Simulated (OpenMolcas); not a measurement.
# Pt⁶⁺ among point charges: CASSCF and CASPT2 levels and susceptibility

Aim: the splitting of the states of Pt⁶⁺ in the field of 5 point charges, its lowest levels with spin-orbit coupling and its magnetic susceptibility.

Program: OpenMolcas 26.06. Level of theory: state-averaged CASSCF and CASPT2, spin-orbit coupling by RASSI with atomic mean-field integrals. These are calculated values, not measurements, unless marked.

**1. Starting point**

```
Species                           : Pt⁶⁺ (platinum, Z = 78, 72 electrons)
Basis                             : ANO-RCC-VDZP [7s6p4d2f], 59 functions
Scalar Hamiltonian                : DKH2, point nucleus
Inactive shells                   : 1s 2s 2p 3s 3p 3d 4s 4p 4d 4f 5s 5p
Active space                      : 4 electrons in 5 orbitals (5d)
Some configurations of this space : 5d4
Orbitals                          : optimised for each spin and parity, averaged over all roots
```

Outer shells as boxes (Hund's rule):

5d4
```
5d [↑ ][↑ ][↑ ][↑ ][  ]
```

The ion sits among 5 point charges of -2 e arranged as a square pyramid (C4v), 2.01 Å from the ion, with the axial distance 1.708 Å.

Each step is its own input file, run in one work folder so that later steps find the files of earlier ones. Labels, J, g values, rates, χT and fits are worked out afterwards by a script from the matrices that RASSI stores.

**2. GATEWAY and SEWARD: basis and integrals**

a.inp reads:

```
&GATEWAY
Coord
1

Pt 0.0 0.0 0.0
Basis=ANO-RCC-VDZP
Group=NoSym
NoMove
AngMom=0.0 0.0 0.0
AMFI
XField
5 Angstrom 0
2.010000 0.000000 0.000000 -2.000000
0.000000 2.010000 0.000000 -2.000000
-2.010000 0.000000 0.000000 -2.000000
0.000000 -2.010000 0.000000 -2.000000
0.000000 0.000000 1.708500 -2.000000
&SEWARD
```

Command:

```console
> OMP_NUM_THREADS=1 MOLCAS_MEM=1689 MOLCAS_PROJECT=a pymolcas a.inp > a.log
```

The log of the run:

```text
Basis set label: PT.ANO-RCC...7S6P4D2F.

      Electronic valence basis set:
      ------------------
      Associated Effective Charge  78.000000 au
      Associated Actual Charge     78.000000 au
      Nuclear Model: Point charge

      Shell  nPrim  nBasis  Cartesian Spherical Contaminant
         s      24       7        X
         p      21       6        X
         d      15       4                 X
         f      11       2                 X
                  Relativistic Douglas-Kroll-Hess integrals:
                    - DKH order of Hamiltonian: 2
                    - DKH order of Properties : 0
                  Atomic mean-field integrals
```

**3. CASSCF: quintets, 5 roots**

a.inp reads:

```
&RASSCF
FileOrb=start.orb
Symmetry=1
Spin=5
nActEl=4 0 0
Inactive=34
Ras2=5
CIRoot=5 5 1
SDav=5
CIMx=300
Iter=120 100
PrWF=0.3
OrbListing=Nothing
MaxOrb=0
>>> COPY $Project.JobIph JOB001
```

start.orb holds the contracted functions of the basis, ordered by shell, or the orbitals of the step before.

The log of the run (excerpt; [...] marks lines left out):

```text
[...]
      Number of active orbitals                  5
[...]
      Spin quantum number                      2.0
[...]
      Active orbitals                            5
[...]
      Number of CSFs                             5
      Number of root(s) required                 5
[...]
      Convergence after  7 iterations
[...]
      Natural orbitals and occupation numbers for root  1
      sym 1:   1.000000   1.000000   1.000000   1.000000   0.000000
      Natural orbitals and occupation numbers for root  2
      sym 1:   0.000000   1.000000   1.000000   1.000000   1.000000
      Natural orbitals and occupation numbers for root  3
      sym 1:  -0.000000   1.000000   1.000000   1.000000   1.000000
::    RASSCF root number  1 Total energy: -18403.93706761
::    RASSCF root number  2 Total energy: -18403.90995198
::    RASSCF root number  3 Total energy: -18403.90847901
::    RASSCF root number  4 Total energy: -18403.89297178
::    RASSCF root number  5 Total energy: -18403.89297178
```

**4. CASSCF: triplets, 45 roots**

a.inp reads:

```
&RASSCF
FileOrb=start.orb
Symmetry=1
Spin=3
nActEl=4 0 0
Inactive=34
Ras2=5
CIRoot=45 45 1
SDav=45
CIMx=300
Iter=120 100
PrWF=0.3
OrbListing=Nothing
MaxOrb=0
>>> COPY $Project.JobIph JOB002
```

Command:

```console
> OMP_NUM_THREADS=1 MOLCAS_MEM=1689 MOLCAS_PROJECT=a pymolcas a.inp > a.log
```

The log of the run (excerpt; [...] marks lines left out):

```text
[...]
      Number of active orbitals                  5
[...]
      Spin quantum number                      1.0
[...]
      Active orbitals                            5
[...]
      Number of CSFs                            45
      Number of root(s) required                45
[...]
      Convergence after  7 iterations
[...]
      Natural orbitals and occupation numbers for root  1
      sym 1:   0.975982   1.776080   0.180455   1.022551   0.044931
      Natural orbitals and occupation numbers for root  2
      sym 1:   0.975982   1.776080   0.180455   1.022551   0.044931
      Natural orbitals and occupation numbers for root  3
      sym 1:   1.374883   0.998353   0.595323   0.998353   0.033089
::    RASSCF root number  1 Total energy: -18403.84627842
::    RASSCF root number  2 Total energy: -18403.84627842
::    RASSCF root number  3 Total energy: -18403.83830279
[...]
::    RASSCF root number 27 Total energy: -18403.77969674
::    RASSCF root number 28 Total energy: -18403.77776202
::    RASSCF root number 29 Total energy: -18403.76835917
::    RASSCF root number 30 Total energy: -18403.76835917
```

**5. CASSCF: singlets, 50 roots**

a.inp reads:

```
&RASSCF
FileOrb=start.orb
Symmetry=1
Spin=1
nActEl=4 0 0
Inactive=34
Ras2=5
CIRoot=50 50 1
SDav=50
CIMx=300
Iter=120 100
PrWF=0.3
OrbListing=Nothing
MaxOrb=0
>>> COPY $Project.JobIph JOB003
```

Command:

```console
> OMP_NUM_THREADS=1 MOLCAS_MEM=1689 MOLCAS_PROJECT=a pymolcas a.inp > a.log
```

The log of the run (excerpt; [...] marks lines left out):

```text
[...]
      Number of active orbitals                  5
[...]
      Spin quantum number                      0.0
[...]
      Active orbitals                            5
[...]
      Number of CSFs                            50
      Number of root(s) required                50
[...]
      Convergence after  7 iterations
[...]
      Natural orbitals and occupation numbers for root  1
      sym 1:   1.518455   0.575888   0.234091   1.518455   0.153111
      Natural orbitals and occupation numbers for root  2
      sym 1:   1.672501   0.269143   0.955110   1.035406   0.067840
      Natural orbitals and occupation numbers for root  3
      sym 1:   1.672501   0.955110   0.067840   1.035406   0.269143
::    RASSCF root number  1 Total energy: -18403.80040234
::    RASSCF root number  2 Total energy: -18403.79917822
::    RASSCF root number  3 Total energy: -18403.79917822
[...]
::    RASSCF root number 27 Total energy: -18403.71839297
::    RASSCF root number 28 Total energy: -18403.71411959
::    RASSCF root number 29 Total energy: -18403.71221380
::    RASSCF root number 30 Total energy: -18403.71221380
```

**6. RASSI: spin-orbit coupling between the states**

a.inp reads:

```
&RASSI
NrOfJobIphs=3 5 45 50
1 2 3 4 5
1 2 3 4 5 6 7 8 9 10 11 12 13 14 15 16 17 18 19 20 21 22 23 24 25 26 27
28 29 30 31 32 33 34 35 36 37 38 39 40 41 42 43 44 45
1 2 3 4 5 6 7 8 9 10 11 12 13 14 15 16 17 18 19 20 21 22 23 24 25 26 27
28 29 30 31 32 33 34 35 36 37 38 39 40 41 42 43 44 45 46 47 48 49 50
IphNames
JOB001
JOB002
JOB003
EJob
SpinOrbit
DIPRint=1.0
SOCoupling=1000.0
Subsets=2
Property=9
'ANGMOM' 1 'ANGMOM' 2 'ANGMOM' 3 'MLTPL  1' 1 'MLTPL  1' 2 'MLTPL  1' 3
'AMFI' 1 'AMFI' 2 'AMFI' 3
SOProperty=3
'ANGMOM' 1 'ANGMOM' 2 'ANGMOM' 3
```

The log of the run:

```text
SPIN-FREE ENERGIES:
  (Shifted by EMIN (a.u.) =     -18403.9370676101)

 SF State       Relative EMIN(au)   Rel lowest level(eV)    D:o, cm**(-1)      L_eff

     1             0.0000000000        0.0000000000              0.0000         2.0
     2             0.0271156309        0.7378539062           5951.1931         2.0
     3             0.0285885985        0.7779353961           6274.4721         2.0
     4             0.0440958294        1.1999086467           9677.9159         2.0
     5             0.0440958294        1.1999086467           9677.9159         2.0
     6             0.0907891949        2.4704998482          19925.9251         4.2
     7             0.0907891949        2.4704998482          19925.9251         4.2
     8             0.0987648188        2.6875276329          21676.3722         4.6
     9             0.1017003488        2.7674074725          22320.6466         4.8
    10             0.1099479419        2.9918359152          24130.7840         4.7
    11             0.1138877823        3.0990444337          24995.4790         4.1
    12             0.1138877823        3.0990444337          24995.4790         4.1
    13             0.1155486862        3.1442399315          25360.0053         3.0
    14             0.1185148314        3.2249528518          26010.9989         3.7
    15             0.1185148314        3.2249528518          26010.9989         3.7
    16             0.1211436103        3.2964855721          26587.9492         3.0
    17             0.1219131180        3.3174249422          26756.8366         4.6
    18             0.1289311225        3.5083945737          28297.1106         4.6
    19             0.1326239985        3.6088828492          29107.6032         3.6
    20             0.1343045402        3.6546127168          29476.4394         4.2
    21             0.1345417889        3.6610685836          29528.5095         3.9
    22             0.1345417889        3.6610685836          29528.5095         3.9
    51             0.1366652693        3.7188514287          29994.5596         5.6
    52             0.1378893943        3.7521615676          30263.2240         5.4
    53             0.1378893943        3.7521615676          30263.2240         5.4
    23             0.1412263824        3.8429656389          30995.6082         4.2
    24             0.1412263824        3.8429656389          30995.6082         4.2
    25             0.1425235112        3.8782623113          31280.2951         3.8
    54             0.1443428917        3.9277701771          31679.6029         5.8
    26             0.1445037599        3.9321476258          31714.9094         3.9
    27             0.1445037599        3.9321476258          31714.9094         3.9
    28             0.1452805067        3.9532839810          31885.3856         4.0
    55             0.1520471249        4.1374130425          33370.4867         4.7
    29             0.1543584928        4.2003085687          33877.7733         3.1
    56             0.1560447891        4.2461950280          34247.8726         4.2
    57             0.1563319561        4.2540092402          34310.8984         4.9
    58             0.1563319561        4.2540092402          34310.8984         4.9
    30             0.1566601854        4.2629408137          34382.9364         3.6
    31             0.1573708672        4.2822794503          34538.9131         3.6
    32             0.1573708672        4.2822794503          34538.9131         3.6
Eigenvalues of complex Hamiltonian:
   -----------------------------------
  (Shifted by EMIN (a.u.) =     -18403.9370676101)

 SO State       Relative EMIN(au)   Rel lowest level(eV)    D:o, cm**(-1)     J-value

     1            -0.0790625059        0.0000000000              0.0000         0.4
     2            -0.0531471474        0.7051928290           5687.7637         1.2
     3            -0.0417758316        1.0146220940           8183.4791         1.1
     4            -0.0417758316        1.0146220939           8183.4791         1.1
     5            -0.0253801685        1.4607708160          11781.9112         1.7
     6            -0.0198721659        1.6106512029          12990.7780         1.9
     7            -0.0170252244        1.6881204276          13615.6095         1.9
     8            -0.0170252244        1.6881204275          13615.6095         1.9
     9            -0.0070576052        1.9593531625          15803.2490         1.2
    10             0.0012598451        2.1856825164          17628.7184         2.0
    11             0.0012598451        2.1856825164          17628.7184         2.0
    12             0.0023593040        2.2156003165          17870.0217         2.1
    13             0.0067198642        2.3342572053          18827.0541         2.4
    14             0.0097985483        2.4180324656          19502.7471         1.9
    15             0.0109192959        2.4485295641          19748.7228         1.6
    16             0.0148490984        2.5554649355          20611.2147         2.7
    17             0.0148490984        2.5554649355          20611.2147         2.7
    18             0.0172648150        2.6211999331          21141.4032         2.7
    19             0.0195447744        2.6832407908          21641.7965         3.5
    20             0.0201274384        2.6990958849          21769.6765         3.9
    21             0.0211489546        2.7268927572          21993.8733         3.8
    22             0.0211489546        2.7268927572          21993.8733         3.8
    23             0.0224719268        2.7628926641          22284.2322         3.4
    24             0.0266560572        2.8767486536          23202.5427         2.5
    25             0.0266560572        2.8767486536          23202.5427         2.5
    26             0.0442082578        3.3543683631          27054.8054         2.1
    27             0.0529202482        3.5914336977          28966.8663         2.7
    28             0.0529202482        3.5914336977          28966.8663         2.7
    29             0.0576354017        3.7197395614          30001.7229         3.5
    30             0.0588443375        3.7526363817          30267.0536         3.4
    31             0.0592487887        3.7636420582          30355.8204         2.6
    32             0.0623621815        3.8483617927          31039.1311         3.8
    33             0.0623621815        3.8483617927          31039.1311         3.8
    34             0.0637489731        3.8860983141          31343.4967         2.8
    35             0.0721500539        4.1147033691          33187.3208         2.0
    36             0.0751987622        4.1976629492          33856.4350         2.9
    37             0.0751987622        4.1976629491          33856.4350         2.9
    38             0.0777628557        4.2674354864          34419.1884         2.9
    39             0.0779722384        4.2731330805          34465.1426         3.7
    40             0.0833924703        4.4206251043          35654.7460         4.1
    41             0.0833924703        4.4206251044          35654.7460         4.1
Weights of the five most important spin-orbit-free states for each spin-orbit state.

 SO State  Total energy (au)           Spin-free states, spin, and weights
 -------------------------------------------------------------------------------------------------------
    1        -0.079063       1 2.0  0.2462    2 2.0  0.1250    3 2.0  0.0874   13 1.0  0.0670    4 2.0  0.0664
    2        -0.053147       1 2.0  0.5331    2 2.0  0.2362   15 1.0  0.0308   14 1.0  0.0308    4 2.0  0.0277
    3        -0.041776       1 2.0  0.3776    5 2.0  0.1719    3 2.0  0.1468    2 2.0  0.1056   14 1.0  0.0403
    4        -0.041776       1 2.0  0.3776    4 2.0  0.1719    3 2.0  0.1468    2 2.0  0.1056   15 1.0  0.0403
    5        -0.025380       1 2.0  0.7557    4 2.0  0.0445    5 2.0  0.0445    3 2.0  0.0379   40 1.0  0.0148
    6        -0.019872       1 2.0  0.3128    3 2.0  0.3106    2 2.0  0.0934    5 2.0  0.0729    4 2.0  0.0729
    7        -0.017025       1 2.0  0.3239    3 2.0  0.2961    5 2.0  0.1217    4 2.0  0.1010   13 1.0  0.0325
    8        -0.017025       1 2.0  0.3239    3 2.0  0.2961    4 2.0  0.1217    5 2.0  0.1010   13 1.0  0.0325
    9        -0.007058       2 2.0  0.4113    3 2.0  0.2614    5 2.0  0.1065    4 2.0  0.1065   37 1.0  0.0159
   10         0.001260       2 2.0  0.5205    1 2.0  0.0936    4 2.0  0.0757   16 1.0  0.0493    6 1.0  0.0340
   11         0.001260       2 2.0  0.5205    1 2.0  0.0936    5 2.0  0.0757   16 1.0  0.0493    7 1.0  0.0340
   12         0.002359       3 2.0  0.6112    1 2.0  0.0848    4 2.0  0.0733    5 2.0  0.0733   17 1.0  0.0279
```

Time for these steps: 27 s (1 thread of Arm Neoverse V1, shared host).

Spin-free states:

| state | degeneracy | E (cm-1) | free-ion L (%) |
| --- | --- | --- | --- |
| quintet | 1 | 0 | D (100) |
| quintet | 1 | 5951 | D (100) |
| quintet | 1 | 6274 | D (100) |
| quintet | 2 | 9678 | D (100) |
| triplet | 2 | 19926 | H (58) |
| triplet | 1 | 21676 | H (78) |
| triplet | 1 | 22321 | H (82) |
| triplet | 1 | 24131 | H (74) |
| triplet | 2 | 24995 | H (53) |
| triplet | 1 | 25360 | P (51) |
| triplet | 2 | 26011 | H (45) |
| triplet | 1 | 26588 | F (75) |
| triplet | 1 | 26757 | H (75) |
| triplet | 1 | 28297 | H (66) |
| triplet | 1 | 29108 | F (58) |
| triplet | 1 | 29476 | G (72) |
| triplet | 2 | 29529 | H (44) |
| singlet | 1 | 29995 | I (84) |
| singlet | 2 | 30263 | I (67) |
| triplet | 2 | 30996 | G (55) |
| triplet | 1 | 31280 | G (56) |
| singlet | 1 | 31680 | I (89) |
| triplet | 2 | 31715 | F (55) |
| triplet | 1 | 31885 | G (100) |

With spin-orbit coupling:

```
E (cm-1)  Degeneracy  2S+1               g
     0.0           1     5                
    5688           1     5                
    8183           2     5  0.00 0.00 1.17
   11782           1     5                
   12991           1     5                
   13616           2     5  0.00 0.00 1.88
   15803           1     5                
   17629           2     5  0.00 0.00 5.77
   17870           1     5                
   18827           1     5                
   19503           1     5                
   19749           1     5                
   20611           2     5  0.00 0.00 3.77
   21141           1     5                
   21642           1     3                
   21770           1     3                
   21994           2     3  0.00 0.00 1.66
   22284           1     5                
   23203           2     5  0.00 0.00 7.60
   27055           1     5                
   28967           2     3  0.00 0.00 5.44
   30002           1     3                
   30267           1     3                
   30356           1     3
```

The table of states holds 24 of 76 computed; the rest, higher up, is left out. Principal g values are given for doublets only; a zero marks a field direction without first-order Zeeman splitting.

Powder χT (cm³ K/mol): 0.00 at 2 K, 0.00 at 5 K, 0.00 at 10 K, 0.00 at 20 K, 0.01 at 50 K, 0.01 at 100 K, 0.02 at 150 K, 0.03 at 200 K, 0.03 at 250 K, 0.04 at 300 K.

Orbitals of the lowest block (energies include the constant potential of the surroundings):

```csv
shell,space,energy (hartree),mean occupation,⟨r²⟩ (bohr²)
1s,inactive,-2890.7224,2.000,0.000375
2s,inactive,-514.1326,2.000,0.00612
2p,inactive,-447.8987,6.000,0.00512
3s,inactive,-123.6159,2.000,0.0398
3p,inactive,-103.8680,6.000,0.0407
3d,inactive,-81.3615,10.000,0.0340
4s,inactive,-28.2499,2.000,0.195
4p,inactive,-21.6211,6.000,0.220
4d,inactive,-13.1883,10.000,0.253
4f,inactive,-3.8282,14.000,0.314
5s,inactive,-4.7842,2.000,1.03
5p,inactive,-2.8573,6.000,1.28
5d,RAS2,,4.000,2.06
```

(Continued in part 2 of 2.)
